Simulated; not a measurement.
**VN: response to strain**

VN is deformed so: zz strain of +3 %. What stress and forces result, by LAPW, PAW and all-electron datasets made for the crystal?

Program: an electronic-structure code. Level of theory: DFT PBEsol, scalar-relativistic. These are calculated values, not measurements.

### 1 Starting point

It takes space group Fm-3m (No. 225, cubic). The conventional cell has a = 4.128 Å, b = 4.128 Å, c = 4.128 Å, α = 90.00°, β = 90.00°, γ = 90.00°. V (site symmetry m-3m) has 6 N at 2.06 Å as nearest neighbours. N (site symmetry m-3m) has 6 V at 2.06 Å as nearest neighbours.

Coordinates:

```
CELL_PARAMETERS angstrom
0.00000 2.06400 2.06400
2.06400 0.00000 2.06400
2.06400 2.06400 0.00000
ATOMIC_POSITIONS crystal
V 0.00000 0.00000 0.00000
N 0.50000 0.50000 0.50000
```

Atoms are numbered in the order of the input: V1, N2.

### 2 After the deformation

Space group Fm-3m before, I4/mmm after.

### 3 LAPW, all electrons

The input, input.yaml:

```yaml
crystal:
  lattice:
    - [0.0, 2.064, 2.12592]
    - [2.064, 0.0, 2.12592]
    - [2.064, 2.064, 0.0]
  atoms:
    - { symbol: V, position: [0.0, 0.0, 0.0], spin: 1.5 }
    - { symbol: "N", position: [0.5, 0.5, 0.5] }
magnetization:
  spin_polarized: true
kpoints:
  mp_grid: { grid: [14, 14, 14] }
  band_path:
    path:
      - [0.0, 0.0, 0.0]
      - [0.0, 0.5, 0.5]
      - [0.25, 0.75, 0.5]
      - [0.0, 0.5, 0.0]
      - [0.0, 0.0, 0.0]
      - [0.5, 0.5, 0.0]
      - [0.3678244886, 0.6321755114, 0.0]
      - [-0.3678244886, 0.3678244886, 0.0]
      - [0.0, 0.0, 0.0]
    npoints: 5
scf:
  occupations: { method: fermi_dirac, width: 0.08 }
hamiltonian:
  xc: pbesol
  pseudopotentials: { kind: all_electron, lapw: { basis_error: 0.001 } }
output:
  forces: true
  stress: true
  eigenvalues: true
```

Started as:

```bash
> dft run input.yaml --threads 1 --pin off --max-ram 3072MiB --backend cpu --events-out ev --progress --plain --runs-dir out
```

### 4 PAW with frozen cores

The input, input.yaml:

```yaml
crystal:
  lattice:
    - [0.0, 2.064, 2.12592]
    - [2.064, 0.0, 2.12592]
    - [2.064, 2.064, 0.0]
  atoms:
    - { symbol: V, position: [0.0, 0.0, 0.0], spin: 1.5 }
    - { symbol: "N", position: [0.5, 0.5, 0.5] }
magnetization:
  spin_polarized: true
kpoints:
  mp_grid: { grid: [14, 14, 14] }
scf:
  occupations: { method: fermi_dirac, width: 0.08 }
hamiltonian:
  xc: pbesol
  pseudopotentials: { kind: paw }
output:
  forces: true
  stress: true
  eigenvalues: true
  efg: { contact_densities: true }
```

### 5 Datasets made for this crystal

Changes to input.yaml since step 4:

```diff
@@ -16,3 +16,3 @@
   xc: pbesol
-  pseudopotentials: { kind: paw }
+  pseudopotentials: { kind: all_electron, datasets: crystal }
 output:
```

(Steps that only read results are left out.)

What does the calculation give? Wanted: pressure; largest shear or deviatoric stress.

The runs gave:

```
                                 quantity                                                 value
                                 pressure  LAPW -19.96, PAW -19.86, crystal datasets -19.96 GPa
largest shear or deviatoric stress (LAPW)                                              6.20 GPa
```

What this shows: The largest part of the stress beyond the pressure is 6.20 GPa in size, in the zz component; the atoms are carried along and not relaxed. No run of the undeformed cell stands beside it, so the pressure holds what the given cell had before the change. PAW: stress within 0.10 GPa of LAPW. Crystal datasets: stress within 0.01 GPa of LAPW.

Timing: 3 timed runs behind this (inputs of 2 atoms) took 13 to 92 s of wall time each, on one thread of Arm Neoverse V1. The hosts were shared, so the times are rough. The program was a development build.
